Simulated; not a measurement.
# Zr3ZnN: from a guess to a relaxed structure, part 3 of 4

Aim: relax a trial structure of Zr3ZnN and see where it ends.

DFT PBE, scalar-relativistic, plane waves, PAW.

### Step 6. Final relaxation

The end of the coarse run is made exact in the group found at a tolerance of 0.06 Å and reduced to its primitive cell.

The input, input.yaml:

```yaml
crystal:
  lattice:
    - [5.4593672975, 0.0, 0.0]
    - [-2.7296836488, 4.7279507683, 0.0]
    - [0.0, 0.0, 3.6616973301]
  atoms:
    - { symbol: Zr, position: [0.5, 0.0, 0.0] }
    - { symbol: Zr, position: [0.0, 0.5, 0.0] }
    - { symbol: Zr, position: [0.5, 0.5, 0.0] }
    - { symbol: Zn, position: [0.0, 0.0, 0.5] }
    - { symbol: "N", position: [0.0, 0.0, 0.0] }
basis:
  ecutwfc: 420
kpoints:
  mp_grid: { grid: [12, 12, 10] }
hamiltonian:
  xc: pbe
scf:
  occupations: { method: gaussian, width: 0.1 }
output:
  forces: true
  stress: true
  eigenvalues: true
  write_density: true
  write_potential: true
  elf: true
  volumetric_format: npy
relax:
  adjacent_minimum: "off"
  f_tol: 0.01
  max_steps: 80
  cell: { stress_tol: 0.05 }
```

Launch:

```bash
> dft run input.yaml --threads 1 --pin off --max-ram 2560MiB --backend cpu --events-out ev --progress --plain --runs-dir out
```

The program printed:

```text
Warning: RAYON_NUM_THREADS=1 ignored (pool sized by the plan → 1); use --threads N
[... 10 set-up lines as earlier in the session ...]
Crystal: 5 atoms, lattice volume = 94.514 Å³
Basis set: ecut = 420 eV, 1771 PW (Γ), exchange–correlation on 80×80×50 points (8 copies of the dense FFT grid, shifted against one another)
Bands: 32, of which v1, the nominal top of the filled ones, is band 27 counted from 1 (26 counted from 0)
[... 1 set-up line as earlier in the session ...]
Space group: P6/mmm (ITA 191), of the structure as read, at distance tolerance 4.6e-5 Å
k-points: 114 of 1440
[... 10 set-up lines as earlier in the session ...]
SCF iter   1: F=—  HF=-16252.202497 eV  |F-HF|=—  |Δ(HF+E_count)|=         —  Δρ=9.79e-3  dr2=5.90e-2  ethr=1.77e-3  ⟨swp⟩=5.0  Hψ=14597  notcnv=0
preconditioner: auto → Kerker (q_TF=auto, 2.478 Å⁻¹)  [metal: Δε(μ)=0.022 eV  Ē_g=6.607 eV  σ=0.100 eV  W_gap=0.12  n_scr=26 (ndim 8)  ℏωp=20.6 eV  f_vac=0.000  D(μ)=4.50/eV (n_scr^D=44)]
SCF iter   2: F=—  HF=-16252.197267 eV  |F-HF|=—  |Δ(HF+E_count)|=   5.23e-3  Δρ=4.29e-3  dr2=8.06e-3  ethr=1.11e-4  ⟨swp⟩=2.0  Hψ=5726  notcnv=0
SCF iter   3: F=—  HF=-16252.195825 eV  |F-HF|=—  |Δ(HF+E_count)|=   1.44e-3  Δρ=2.76e-3  dr2=5.46e-3  ethr=1.52e-5  ⟨swp⟩=2.0  Hψ=5009  notcnv=0
SCF iter   4: F=—  HF=-16252.194935 eV  |F-HF|=—  |Δ(HF+E_count)|=   8.90e-4  Δρ=7.77e-4  dr2=3.77e-4  ethr=1.03e-5  ⟨swp⟩=2.0  Hψ=4955  notcnv=0
SCF iter   5: F=—  HF=-16252.194920 eV  |F-HF|=—  |Δ(HF+E_count)|=   1.49e-5  Δρ=3.69e-4  dr2=9.70e-5  ethr=7.11e-7  ⟨swp⟩=2.0  Hψ=4829  notcnv=0
SCF iter   6: F=—  HF=-16252.194910 eV  |F-HF|=—  |Δ(HF+E_count)|=   1.06e-5  Δρ=6.17e-5  dr2=3.40e-6  ethr=1.83e-7  ⟨swp⟩=2.0  Hψ=4928  notcnv=0
SCF iter   7: F=—  HF=-16252.194911 eV  |F-HF|=—  |Δ(HF+E_count)|=   1.18e-6  Δρ=3.25e-5  dr2=8.07e-7  ethr=6.42e-9  ⟨swp⟩=2.0  Hψ=4618  notcnv=0
SCF iter   8: F=-16252.194911 eV  HF=-16252.194911 eV  |F-HF|=5.43e-8  |Δ(HF+E_count)|=   2.23e-8  Δρ=7.10e-6  dr2=6.25e-8  ethr=1.89e-10  ⟨swp⟩=8.3  Hψ=24923  notcnv=0
SCF 1 converged in 8 iterations: F = -16252.194911 eV  dr2 = 6.25e-8
relax step   1: F+E_penalty+E_count = -16252.19491101 eV  Δ(F+E_penalty+E_count) = +0.000e0 eV  max|allowed force component| = 2.798e-29 eV/Å  Δτ_max = 0.0000 Å  P = -0.541 GPa  Ω = 94.514 Å³  (8 SCF iters, dr2 threshold 1.00e-7 eV, accepted)
Crystal: 5 atoms, lattice volume = 93.460 Å³
[... 2 set-up lines as earlier in the session ...]
iter 1 solved again at ethr=2.16e-5 eV; its pass at ethr=3.10e-3 eV (dr2=1.15e-2 eV) is discarded
SCF iter   1: F=—  HF=-16252.198709 eV  |F-HF|=—  |Δ(HF+E_count)|=         —  Δρ=2.27e-3  dr2=1.15e-2  ethr=2.16e-5  ⟨swp⟩=1.0  Hψ=17836  notcnv=0
preconditioner: auto → Kerker (q_TF=auto, 2.482 Å⁻¹)  [metal: Δε(μ)=0.018 eV  Ē_g=6.708 eV  σ=0.100 eV  W_gap=0.10  n_scr=26 (ndim 8)  ℏωp=20.7 eV  f_vac=0.000  D(μ)=4.51/eV (n_scr^D=44)]
SCF iter   2: F=—  HF=-16252.197041 eV  |F-HF|=—  |Δ(HF+E_count)|=   1.67e-3  Δρ=1.03e-3  dr2=1.42e-3  ethr=2.16e-5  ⟨swp⟩=2.0  Hψ=4857  notcnv=0
SCF iter   3: F=—  HF=-16252.196643 eV  |F-HF|=—  |Δ(HF+E_count)|=   3.98e-4  Δρ=6.03e-4  dr2=8.72e-4  ethr=2.68e-6  ⟨swp⟩=2.0  Hψ=4662  notcnv=0
SCF iter   4: F=—  HF=-16252.196445 eV  |F-HF|=—  |Δ(HF+E_count)|=   1.98e-4  Δρ=2.74e-4  dr2=4.23e-5  ethr=1.65e-6  ⟨swp⟩=2.0  Hψ=5120  notcnv=0
SCF iter   5: F=—  HF=-16252.196428 eV  |F-HF|=—  |Δ(HF+E_count)|=   1.74e-5  Δρ=1.17e-4  dr2=7.11e-6  ethr=7.98e-8  ⟨swp⟩=2.0  Hψ=4938  notcnv=0
SCF iter   6: F=-16252.196428 eV  HF=-16252.196428 eV  |F-HF|=1.83e-9  |Δ(HF+E_count)|=   3.87e-7  Δρ=1.50e-5  dr2=1.97e-7  ethr=9.43e-10  ⟨swp⟩=7.4  Hψ=26135  notcnv=0
SCF 2 converged in 6 iterations: F = -16252.196428 eV  dr2 = 1.97e-7
relax step   2: F+E_penalty+E_count = -16252.19642821 eV  Δ(F+E_penalty+E_count) = -1.517e-3 eV  max|allowed force component| = 2.177e-29 eV/Å  Δτ_max = 0.0000 Å  P = +0.488 GPa  Ω = 93.460 Å³  energy of the carried Pulay correction = +9.248e-4 eV  (6 SCF iters, dr2 threshold 5.00e-7 eV, accepted)
Crystal: 5 atoms, lattice volume = 93.924 Å³
iter 1 solved again at ethr=4.19e-6 eV; its pass at ethr=3.10e-3 eV (dr2=2.22e-3 eV) is discarded
SCF iter   1: F=—  HF=-16252.197220 eV  |F-HF|=—  |Δ(HF+E_count)|=         —  Δρ=9.90e-4  dr2=2.21e-3  ethr=4.19e-6  ⟨swp⟩=2.2  Hψ=17634  notcnv=0
preconditioner: auto → Kerker (q_TF=auto, 2.480 Å⁻¹)  [metal: Δε(μ)=0.012 eV  Ē_g=6.746 eV  σ=0.100 eV  W_gap=0.07  n_scr=26 (ndim 8)  ℏωp=20.6 eV  f_vac=0.000  D(μ)=4.67/eV (n_scr^D=44)]
SCF iter   2: F=—  HF=-16252.196903 eV  |F-HF|=—  |Δ(HF+E_count)|=   3.17e-4  Δρ=4.51e-4  dr2=2.58e-4  ethr=4.17e-6  ⟨swp⟩=2.0  Hψ=4915  notcnv=0
SCF iter   3: F=—  HF=-16252.196814 eV  |F-HF|=—  |Δ(HF+E_count)|=   8.87e-5  Δρ=2.61e-4  dr2=1.68e-4  ethr=4.86e-7  ⟨swp⟩=2.0  Hψ=4764  notcnv=0
SCF iter   4: F=—  HF=-16252.196777 eV  |F-HF|=—  |Δ(HF+E_count)|=   3.79e-5  Δρ=1.19e-4  dr2=8.22e-6  ethr=3.18e-7  ⟨swp⟩=2.0  Hψ=5123  notcnv=0
SCF iter   5: F=—  HF=-16252.196776 eV  |F-HF|=—  |Δ(HF+E_count)|=   1.06e-6  Δρ=5.06e-5  dr2=1.39e-6  ethr=1.55e-8  ⟨swp⟩=2.0  Hψ=4884  notcnv=0
SCF iter   6: F=-16252.196776 eV  HF=-16252.196776 eV  |F-HF|=6.25e-9  |Δ(HF+E_count)|=   3.35e-8  Δρ=6.57e-6  dr2=4.36e-8  ethr=9.43e-10  ⟨swp⟩=9.3  Hψ=25473  notcnv=0
SCF 3 converged in 6 iterations: F = -16252.196776 eV  dr2 = 4.36e-8
relax step   3: F+E_penalty+E_count = -16252.19677557 eV  Δ(F+E_penalty+E_count) = -3.474e-4 eV  max|allowed force component| = 1.464e-28 eV/Å  Δτ_max = 0.0000 Å  P = +0.025 GPa  Ω = 93.924 Å³  energy of the carried Pulay correction = +5.178e-4 eV  (6 SCF iters, dr2 threshold 5.00e-7 eV, accepted)
Crystal: 5 atoms, lattice volume = 93.933 Å³
iter 1 solved again at ethr=3.08e-9 eV; its pass at ethr=3.10e-3 eV (dr2=1.63e-6 eV) is discarded
SCF iter   1: F=—  HF=-16252.196795 eV  |F-HF|=—  |Δ(HF+E_count)|=         —  Δρ=4.59e-5  dr2=1.90e-6  ethr=3.08e-9  ⟨swp⟩=2.2  Hψ=17616  notcnv=0
preconditioner: auto → Kerker (q_TF=auto, 2.480 Å⁻¹)  [metal: Δε(μ)=0.015 eV  Ē_g=6.729 eV  σ=0.100 eV  W_gap=0.09  n_scr=26 (ndim 8)  ℏωp=20.6 eV  f_vac=0.000  D(μ)=4.63/eV (n_scr^D=44)]
SCF iter   2: F=—  HF=-16252.196780 eV  |F-HF|=—  |Δ(HF+E_count)|=   1.51e-5  Δρ=2.08e-5  dr2=6.10e-7  ethr=3.08e-9  ⟨swp⟩=2.0  Hψ=5066  notcnv=0
SCF iter   3: F=—  HF=-16252.196780 eV  |F-HF|=—  |Δ(HF+E_count)|=   1.19e-7  Δρ=1.45e-5  dr2=2.75e-7  ethr=1.15e-9  ⟨swp⟩=2.0  Hψ=4480  notcnv=0
SCF iter   4: F=—  HF=-16252.196780 eV  |F-HF|=—  |Δ(HF+E_count)|=   6.70e-8  Δρ=1.14e-5  dr2=6.45e-8  ethr=5.19e-10  ⟨swp⟩=2.0  Hψ=5112  notcnv=0
SCF iter   5: F=-16252.196780 eV  HF=-16252.196780 eV  |F-HF|=5.85e-9  |Δ(HF+E_count)|=   1.42e-8  Δρ=3.37e-6  dr2=1.41e-8  ethr=4.56e-11  ⟨swp⟩=7.4  Hψ=19552  notcnv=0
SCF 4 converged in 5 iterations: F = -16252.196780 eV  dr2 = 1.41e-8
relax step   4: F+E_penalty+E_count = -16252.19678013 eV  Δ(F+E_penalty+E_count) = -4.558e-6 eV  max|allowed force component| = 7.378e-29 eV/Å  Δτ_max = 0.0000 Å  P = +0.015 GPa  Ω = 93.933 Å³  energy of the carried Pulay correction = +5.112e-4 eV  (5 SCF iters, dr2 threshold 2.42e-8 eV, accepted)
Crystal: 5 atoms, lattice volume = 93.949 Å³
iter 1 solved again at ethr=8.57e-9 eV; its pass at ethr=3.10e-3 eV (dr2=4.54e-6 eV) is discarded
SCF iter   1: F=—  HF=-16252.196793 eV  |F-HF|=—  |Δ(HF+E_count)|=         —  Δρ=7.51e-5  dr2=5.20e-6  ethr=8.57e-9  ⟨swp⟩=2.1  Hψ=17606  notcnv=0
preconditioner: auto → Kerker (q_TF=auto, 2.480 Å⁻¹)  [metal: Δε(μ)=0.015 eV  Ē_g=6.728 eV  σ=0.100 eV  W_gap=0.09  n_scr=26 (ndim 8)  ℏωp=20.6 eV  f_vac=0.000  D(μ)=4.63/eV (n_scr^D=44)]
SCF iter   2: F=—  HF=-16252.196776 eV  |F-HF|=—  |Δ(HF+E_count)|=   1.71e-5  Δρ=2.92e-5  dr2=1.30e-6  ethr=8.57e-9  ⟨swp⟩=2.0  Hψ=5026  notcnv=0
SCF iter   3: F=—  HF=-16252.196775 eV  |F-HF|=—  |Δ(HF+E_count)|=   3.22e-7  Δρ=2.12e-5  dr2=7.16e-7  ethr=2.45e-9  ⟨swp⟩=2.0  Hψ=4320  notcnv=0
SCF iter   4: F=—  HF=-16252.196775 eV  |F-HF|=—  |Δ(HF+E_count)|=   1.64e-7  Δρ=1.67e-5  dr2=1.66e-7  ethr=1.35e-9  ⟨swp⟩=2.0  Hψ=5118  notcnv=0
SCF iter   5: F=—  HF=-16252.196775 eV  |F-HF|=—  |Δ(HF+E_count)|=   3.78e-8  Δρ=5.20e-6  dr2=3.09e-8  ethr=3.13e-10  ⟨swp⟩=2.0  Hψ=4815  notcnv=0
SCF iter   6: F=-16252.196775 eV  HF=-16252.196775 eV  |F-HF|=2.62e-10  |Δ(HF+E_count)|=   6.56e-9  Δρ=1.98e-6  dr2=1.53e-9  ethr=1.66e-11  ⟨swp⟩=6.9  Hψ=19394  notcnv=0
SCF 5 converged in 6 iterations: F = -16252.196775 eV  dr2 = 1.53e-9
relax step   5: F+E_penalty+E_count = -16252.19677504 eV  Δ(F+E_penalty+E_count) = +5.090e-6 eV  max|allowed force component| = 3.471e-30 eV/Å  Δτ_max = 0.0000 Å  P = -0.002 GPa  Ω = 93.949 Å³  energy of the carried Pulay correction = +4.999e-4 eV  (6 SCF iters, dr2 threshold 8.81e-9 eV, accepted)
[... 1 set-up line as earlier in the session ...]
iter 1 solved again at ethr=6.37e-8 eV; its pass at ethr=3.10e-3 eV (dr2=3.38e-5 eV) is discarded
SCF iter   1: F=—  HF=-16252.196292 eV  |F-HF|=—  |Δ(HF+E_count)|=         —  Δρ=2.22e-5  dr2=1.00e-7  ethr=6.37e-8  ⟨swp⟩=3.1  Hψ=25853  notcnv=0
SCF iter   2: F=—  HF=-16252.196276 eV  |F-HF|=—  |Δ(HF+E_count)|=   1.59e-5  Δρ=1.12e-5  dr2=2.79e-8  ethr=1.89e-10  ⟨swp⟩=3.0  Hψ=5903  notcnv=0
SCF iter   3: F=—  HF=-16252.196276 eV  |F-HF|=—  |Δ(HF+E_count)|=   3.44e-8  Δρ=5.22e-6  dr2=6.39e-9  ethr=5.26e-11  ⟨swp⟩=2.0  Hψ=4684  notcnv=0
SCF iter   4: F=—  HF=-16252.196277 eV  |F-HF|=—  |Δ(HF+E_count)|=   9.42e-9  Δρ=1.17e-6  dr2=1.00e-9  ethr=1.21e-11  ⟨swp⟩=2.0  Hψ=5166  notcnv=0
SCF iter   5: F=—  HF=-16252.196277 eV  |F-HF|=—  |Δ(HF+E_count)|=  4.00e-11  Δρ=3.09e-7  dr2=6.72e-11  ethr=1.89e-12  ⟨swp⟩=2.0  Hψ=5072  notcnv=0
SCF iter   6: F=—  HF=-16252.196277 eV  |F-HF|=—  |Δ(HF+E_count)|=  1.46e-11  Δρ=3.93e-7  dr2=6.45e-11  ethr=1.00e-12  ⟨swp⟩=6.2  Hψ=15692  notcnv=0
SCF iter   7: F=-16252.196277 eV  HF=-16252.196277 eV  |F-HF|=0.00e0  |Δ(HF+E_count)|=  5.46e-12  Δρ=1.38e-7  dr2=8.81e-12  ethr=1.00e-12  ⟨swp⟩=4.1  Hψ=15298  notcnv=0
SCF 6 converged in 7 iterations: F = -16252.196277 eV  dr2 = 8.81e-12
relax step   6: F+E_penalty+E_count = -16252.19627651 eV  Δ(F+E_penalty+E_count) = +4.985e-4 eV  max|allowed force component| = 4.365e-30 eV/Å  Δτ_max = 0.0000 Å  P = -0.008 GPa  Ω = 93.949 Å³  stress off target by 8.18e-3 GPa  SCF on the basis re-selected at this cell (its energy is not comparable with the rows above)  (7 SCF iters)
basis re-selected at this cell: Δ(F+E_penalty+E_count) = +4.985e-4 eV, ΔP = -0.006 GPa vs the last step (what re-selecting the basis moved, of the pressure what is left beyond the Pulay correction that the steps carried, after the strain that the cell walked since its last selection, with what the two solves' SCF thresholds leave and, on support functions, any second-order correction that the steps lacked; it is no measure of the basis error at this ecutwfc). This SCF's stress stands 8.18e-3 GPa from its target on what of the cell is left free (relax.cell.stress_tol is 5.00e-2 GPa) and its largest allowed force component is 4.37e-30 eV/Å (relax.f_tol is 1.00e-2 eV/Å): within both
SCF converged after 7 iterations
Free energy (F): -16252.196277 eV
Harris-Foulkes:  -16252.196277 eV  (|F-HF|=0.00e0)
Internal energy: -16252.173120 eV  (E = F + TS)
E sigma→0 (E₀):  -16252.184698 eV
Entropy (-TS):   -0.023157 eV (-4.631 meV/atom)
Fermi energy:    12.820651 eV
--- Per-component energies (eV) ---
  E_band       = -247.454895
  E_kinetic    = 1264.068019
  E_local      = -4052.929673  (includes V_loc(G=0)·N_el)
  E_nonlocal   = 901.680416
  E_hartree    = 1496.309314
  E_xc         = -682.813426
  E_vxc        = -702.195001  (∫ρ·V_xc dr)
  E_paw        = -10814.043611  (= ΣΔE_a)
  E_vpaw       = -650.696986  (= ΣTr[D̂ρ^β])
  E_aug_tail   = -0.000190  (compensation charges beyond the density's cutoff)
  E_ewald      = -4364.443969
  E_smearing   = -0.023157  (= −TS)
  E_closure    = -0.000000  (closes the sum)
  Σ components = -16252.196277   (vs F -16252.196277, Δ=0.00e0)
--- Forces (eV/Å), atoms counted from 1 ---
  atom   1  Zr    -0.00000000     0.00000000     0.00000000
  atom   2  Zr     0.00000000     0.00000000     0.00000000
  atom   3  Zr    -0.00000000    -0.00000000     0.00000000
  atom   4  Zn     0.00000000     0.00000000     0.00000000
  atom   5  N      0.00000000     0.00000000     0.00000000
  max |Σ_I F_I| component: 8.41e-30 eV/Å
--- Stress (GPa, compression-positive) ---
       -0.008184       0.000000       0.000000
        0.000000      -0.008184       0.000000
        0.000000       0.000000      -0.007444
  P = ⅓ Tr σ = -0.0079 GPa (-0.079 kbar)
--- Band table (eV; the first three rows and the last of 114) ---
  k-point 0: bands = ["-36.1172", "-35.6935", "-35.6935", "-15.4285", "-14.6545", "-14.6545", "-14.1009", "-13.7375", "-13.7375", "-13.3507", "-12.8754", "-12.8754", "-3.2013", "5.1948", "5.1948", "5.2826", "5.2826", "5.4246", "8.0340", "8.5712", "8.7011", "8.7011", "10.1314", "11.0114", "11.0114", "11.8917", "13.3367", "13.3367", "13.3832", "13.4842", "13.4842", "15.7208"]
  k-point 1: bands = ["-36.1163", "-35.6928", "-35.6928", "-15.4265", "-14.6528", "-14.6528", "-14.1168", "-13.7494", "-13.7494", "-13.3499", "-12.8747", "-12.8747", "-3.1364", "5.1467", "5.1467", "5.2867", "5.2867", "5.3054", "7.5375", "8.8070", "8.8070", "8.9157", "10.3960", "11.0358", "11.0358", "11.5858", "13.0902", "13.0902", "13.4387", "13.5320", "13.5320", "16.1962"]
  k-point 2: bands = ["-36.1140", "-35.6908", "-35.6908", "-15.4211", "-14.6483", "-14.6483", "-14.1580", "-13.7804", "-13.7804", "-13.3478", "-12.8730", "-12.8730", "-2.9557", "4.8605", "5.0296", "5.0296", "5.2972", "5.2972", "7.0894", "9.0909", "9.0909", "9.1973", "10.9797", "11.0570", "11.0959", "11.0959", "12.3461", "12.3461", "13.5268", "14.1141", "14.1141", "16.7510"]
  k-point 113: bands = ["-35.9017", "-35.9017", "-35.6869", "-14.5069", "-14.5069", "-14.3961", "-14.0656", "-14.0656", "-13.8628", "-13.7131", "-13.7131", "-13.1877", "-2.1192", "3.3245", "4.6283", "4.6283", "5.3048", "5.3048", "6.7181", "9.1436", "9.1436", "10.9898", "10.9898", "12.4430", "12.4430", "12.4795", "12.5665", "12.5665", "13.5535", "15.7571", "15.7571", "16.1139"]
--- Relaxed structure (5 steps of the walk, 5 accepted, 1 SCFs on fresh bases) ---
  F+E_penalty+E_count = -16252.19627651 eV   max|allowed force component| = 4.365e-30 eV/Å   (the final SCF, on the basis selected at the relaxed cell)
  cell:  # Å, volume = 93.9485 Å³
    - [5.441408285513798, 2.877263876952484e-11, 0.0]
    - [-2.720704142781817, 4.712397807603691, 0.0]
    - [0.0, 0.0, 3.6638410024250243]
  atoms:
    - { symbol: Zr, position: [0.5, 0.0, 0.0] }
    - { symbol: Zr, position: [0.0, 0.5, 0.0] }
    - { symbol: Zr, position: [0.5, 0.5, 0.0] }
    - { symbol: Zn, position: [-9.340506356606235e-36, -1.8956618417335322e-35, 0.49999999999999994] }
    - { symbol: N, position: [4.0540841929327544e-36, 8.200036953889231e-36, 0.0] }
```

Wall time 2.8 min (1 thread of Intel Xeon at 2.70GHz, shared host); peak memory 0.6 GiB.

Relaxation path:

```
step  energy from step 1 (eV/cell)  largest force component (eV/Å)  pressure (GPa)  volume (Å³)
   1                        0.0000                          0.0000           -0.54        94.51
   2                       -0.0015                          0.0000            0.49        93.46
   3                       -0.0019                          0.0000            0.03        93.92
   4                       -0.0019                          0.0000            0.02        93.93
   5                       -0.0019                          0.0000            0.00        93.95
   6                       -0.0014                          0.0000           -0.01        93.95
```

Step 1 is the start. Step 6 repeats the geometry before it on a plane-wave basis chosen anew for that cell, so its energy need not be comparable with the rows above.

|  | before | after | change |
| --- | --- | --- | --- |
| a (Å) | 5.459 | 5.441 | -0.3 % |
| b (Å) | 5.459 | 5.441 | -0.3 % |
| c (Å) | 3.662 | 3.664 | +0.1 % |
| volume (Å³/atom) | 18.90 | 18.79 | -0.6 % |
| shortest distance (Å) | 1.831 | 1.832 | +0.1 % |
| space group (0.01 Å) | P6/mmm | P6/mmm | same |

The run keeps the 24 symmetry operations of the start, so it could not have lowered the symmetry.

Density in a lattice plane of the grid's cell (edges 5.44 and 3.66 Å, at 0.000 of the third edge), which holds Zr and Zn and N.

Ten even steps from ' ' (0.09 e/Å³) to '@' (41.19 e/Å³):
```
                                                
                                                
                                                
                                                
                                                
++--                                          --
@@++..                                      ..++
++--                                          --
                                                
                                                
                                                
                                                
                                                
                                                
```
Columns run along the first of these edges and rows up along the second, over one cell in 24 and 14 even steps from the bottom left corner. Atoms in the plane (fractional): Zr at (0.50, 0.00), Zn at (1.00, 0.50), N at (0.00, 0.00).

ELF in the same plane.

Ten even steps from ' ' (0.00) to '@' (0.81):
```
==**@@@@%%==....==%%@@**==**@@%%==....==%%@@@@**
@@@@@@%%**--..  ::##@@@@@@@@@@##::  ..--**%%@@@@
####**++==::..  ..--**%%@@%%**--..  ..::==++**##
::::::::::::::......::--==--::......::::::::::::
    ..::::::----::..............::----::::::..  
      ..::::--====--::::::::::--====--::::..    
      ..::::--======----------======--::::..    
      ..::::--====--::::::::::--====--::::..    
    ..::::::----::..............::----::::::..  
::::::::::::::......::--==--::......::::::::::::
####**++==::..  ..--**%%@@%%**--..  ..::==++**##
@@@@@@%%**--..  ::##@@@@@@@@@@##::  ..--**%%@@@@
==**@@@@%%==....==%%@@**==**@@%%==....==%%@@@@**
  --%%@@%%==....++@@%%--  --%%@@++....==%%@@%%--
```
Columns run along the first of these edges and rows up along the second, over one cell in 24 and 14 even steps from the bottom left corner. Atoms in the plane (fractional): Zr at (0.50, 0.00), Zn at (1.00, 0.50), N at (0.00, 0.00).

Both are smooth fields of the valence electrons: close to the nuclei they are not physical.

Maxima of ELF outside the ion cores: 0.82 beside N, off the lines to its neighbours, 0.7 Å from N; 0.80 in the shell around N, 0.6 Å from N; 0.48 between the atoms, 2.0 Å from Zn.

### Step 7. Variant: dispersion d3bjatm, dr2_threshold 1.0e-09

The input, input.yaml:

```yaml
crystal:
  lattice:
    - [5.4414082855, 0.0, 0.0]
    - [-2.7207041428, 4.7123978076, 0.0]
    - [0.0, 0.0, 3.6638410024]
  atoms:
    - { symbol: Zr, position: [0.5, 0.0, 0.0] }
    - { symbol: Zr, position: [0.0, 0.5, 0.0] }
    - { symbol: Zr, position: [0.5, 0.5, 0.0] }
    - { symbol: Zn, position: [0.0, 0.0, 0.5] }
    - { symbol: "N", position: [0.0, 0.0, 0.0] }
basis:
  ecutwfc: 420
kpoints:
  mp_grid: { grid: [12, 12, 10] }
hamiltonian:
  xc: pbe
  dispersion: d3bjatm
scf:
  occupations: { method: gaussian, width: 0.1 }
  convergence: { dr2_threshold: 1.0e-09 }
output:
  forces: true
  eigenvalues: true
  stress: true
```

Launch:

```bash
> dft run input.yaml --threads 1 --pin off --max-ram 2560MiB --backend cpu --events-out ev --progress --plain --runs-dir out
```

The program printed, shortened:

```text
Warning: output.stress: scf.convergence.dr2_threshold = 1e-9 eV is looser than the 5e-10 eV advised for a printed stress (1e-10 eV for each atom of the cell: 5). What an SCF threshold leaves in a stress goes as its square root, and in the free energy as the threshold itself, and one [...]
Warning: RAYON_NUM_THREADS=1 ignored (pool sized by the plan → 1); use --threads N
[...]
[... 3 set-up lines as earlier in the session ...]
[...]
Entropy (-TS):   -0.023157 eV (-4.631 meV/atom)
Fermi energy:    12.820650 eV
[...]
--- Forces (eV/Å), atoms counted from 1 ---
  atom   1  Zr     0.00000000     0.00000000     0.00000000
  atom   2  Zr    -0.00000000     0.00000000     0.00000000
  atom   3  Zr     0.00000000     0.00000000     0.00000000
  atom   4  Zn     0.00000000     0.00000000     0.00000000
  atom   5  N      0.00000000     0.00000000     0.00000000
[...]
--- Stress (GPa, compression-positive) ---
       -3.132744      -0.000000       0.000000
       -0.000000      -3.132744       0.000000
        0.000000       0.000000      -3.058876
  P = ⅓ Tr σ = -3.1081 GPa (-31.081 kbar)
--- Band table (eV; the first three rows and the last of 114) ---
[...]
```

It took 32 s on 1 thread of Intel Xeon at 2.70GHz, shared host; peak memory 0.57 GiB.

| run | ending | energy change | pressure (GPa) | gap (eV) | force (eV/Å) | cycles | time |
| --- | --- | --- | --- | --- | --- | --- | --- |
| step 6 | converged | 0 | 0.0 | 0.00 | 0.00 | - | 2.8 min |
| variant | converged | -390.3 meV/atom (offset of the dispersion model) | -3.1 | 0.00 | 0.00 | 10 | 32 s |

Changing the dispersion term and convergence setting moves the energy by -390.3 meV/atom, and the pressure goes from 0.0 to -3.1 GPa. The dispersion term adds attraction between atoms and pulls the pressure down.

[end of part 3 of 4]
